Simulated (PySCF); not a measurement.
# U-r2SCAN/def2-SVP run of C3H6Si (SMILES C=C[C][SiH3])

Aim: the vertical ionisation energy of C3H6Si at U-r2SCAN/def2-SVP, from 2 runs. 

The calculation is run with PySCF 2.14.0.

### 1 The system as given

C3H6Si has 10 atoms, charge 0, and is taken as a triplet. As SMILES, `C=C[C][SiH3]`. The shape is that of a GFN2-xTB optimisation.

Bond lengths: C1–C2 1.372 Å, C2–C3 1.352 Å, C3–Si4 1.819 Å, C1–H5 1.076 Å, C1–H6 1.075 Å, C2–H7 1.095 Å, Si4–H8 1.470 Å, Si4–H9 1.466 Å, Si4–H10 1.469 Å. Some angles: C1–C2–C3 125.8°, C2–C3–Si4 156.2°, C1–C2–H7 116.6°, C3–C2–H7 117.6°, C2–C1–H5 120.8°, C2–C1–H6 121.5°, C3–Si4–H8 110.5°, C3–Si4–H9 108.3°, C3–Si4–H10 110.2°, H5–C1–H6 117.8°.

### 2 A single-point energy at U-r2SCAN/def2-SVP

input.py reads:

```python
from pyscf import gto, dft

mol = gto.M(
    atom='''
C        0.133790       2.231320      -0.031950
C        0.436360       0.948760      -0.413440
C       -0.102790      -0.177730       0.103260
Si      -0.358920      -1.970110       0.282260
H       -0.589400       2.419420       0.741740
H        0.606670       3.079820      -0.492090
H        1.181630       0.835850      -1.207360
H       -0.788670      -2.559540      -0.993930
H       -1.402190      -2.187930       1.289370
H        0.883510      -2.619840       0.722140
''',
    verbose=3,
    spin=2,
    charge=0,
    max_memory=1860,
    basis='def2-svp',
)

calc0 = dft.UKS(mol, xc='r2scan')
calc0.conv_tol = 1e-10
calc0.grids.level = 4
calc0.kernel()
if not calc0.converged:
    calc0 = calc0.newton().run(calc0.mo_coeff, calc0.mo_occ)

etot = calc0.e_tot
print(f'total energy: {etot:.8f} hartree')
```

The run is started by

```bash
$ OMP_NUM_THREADS=1 python input.py
```

The program printed:

```text
WARN: HOMO -0.214665051826196 >= LUMO -0.218590354254173

converged SCF energy = -407.00707822171  <S^2> = 2.0593917  2S+1 = 3.0393366
total energy: -407.00707822 hartree
```

Wall time 68 s (1 thread of Arm Neoverse V1, shared host); peak memory 0.51 GiB.

### 3 The doublet cation

run.py reads:

```python
from pyscf import gto, dft

mol = gto.Mole()
mol.atom = '''
C      0.252826     4.216584    -0.060377
C      0.824601     1.792897    -0.781288
C     -0.194245    -0.335861     0.195133
Si    -0.678261    -3.722968     0.533394
H     -1.113805     4.572041     1.401685
H      1.146440     5.820016    -0.929915
H      2.232957     1.579528    -2.281580
H     -1.490370    -4.836830    -1.878255
H     -2.649755    -4.134588     2.436556
H      1.669592    -4.950780     1.364647
'''
mol.spin = 1
mol.unit = 'bohr'
mol.charge = 1
mol.verbose = 3
mol.max_memory = 1860
mol.basis = 'def2-svp'
mol.build()

ks = dft.UKS(mol, xc='r2scan')
ks.conv_tol = 1e-10
ks.grids.level = 4
ks.kernel()
if not ks.converged:
    ks = ks.newton().run(ks.mo_coeff, ks.mo_occ)

e_tot = ks.e_tot
print(f'total energy: {e_tot:.8f} hartree')
```

The run is started by

```bash
$ OMP_NUM_THREADS=1 python run.py
```

The program printed:

```text
WARN: HOMO -0.218590379077564 >= LUMO -0.218590379077566

converged SCF energy = -406.703199206216  <S^2> = 0.76427773  2S+1 = 2.0142271
total energy: -406.70319921 hartree
```

Wall time 1.8 min (1 thread of Arm Neoverse V1, shared host); peak memory 0.51 GiB.

### 4 Outcome

At U-r2SCAN/def2-SVP:

| quantity | value |
| --- | --- |
| triplet C3H6Si: total energy | -407.00708 Eh |
| triplet C3H6Si: dipole moment | 0.73 D |
| triplet C3H6Si: HOMO energy (highest over α and β) | -5.39 eV |
| triplet C3H6Si: LUMO energy (lowest over α and β) | -2.76 eV |
| triplet C3H6Si: ⟨S²⟩ | 2.059 |
| doublet cation: total energy | -406.70320 Eh |
| doublet cation: HOMO energy (highest over α and β) | -11.89 eV |
| doublet cation: LUMO energy (lowest over α and β) | -10.93 eV |
| doublet cation: ⟨S²⟩ | 0.764 |
| vertical ionisation energy (to the doublet cation) | 8.269 eV |

**Reading.** Removing an electron at fixed nuclei costs 8.27 eV (191 kcal/mol). Mulliken charges (triplet C3H6Si) run from -0.20 on C3 to +0.42 on Si4. Mulliken charges (doublet cation) run from -0.14 on C2 to +0.44 on Si4.
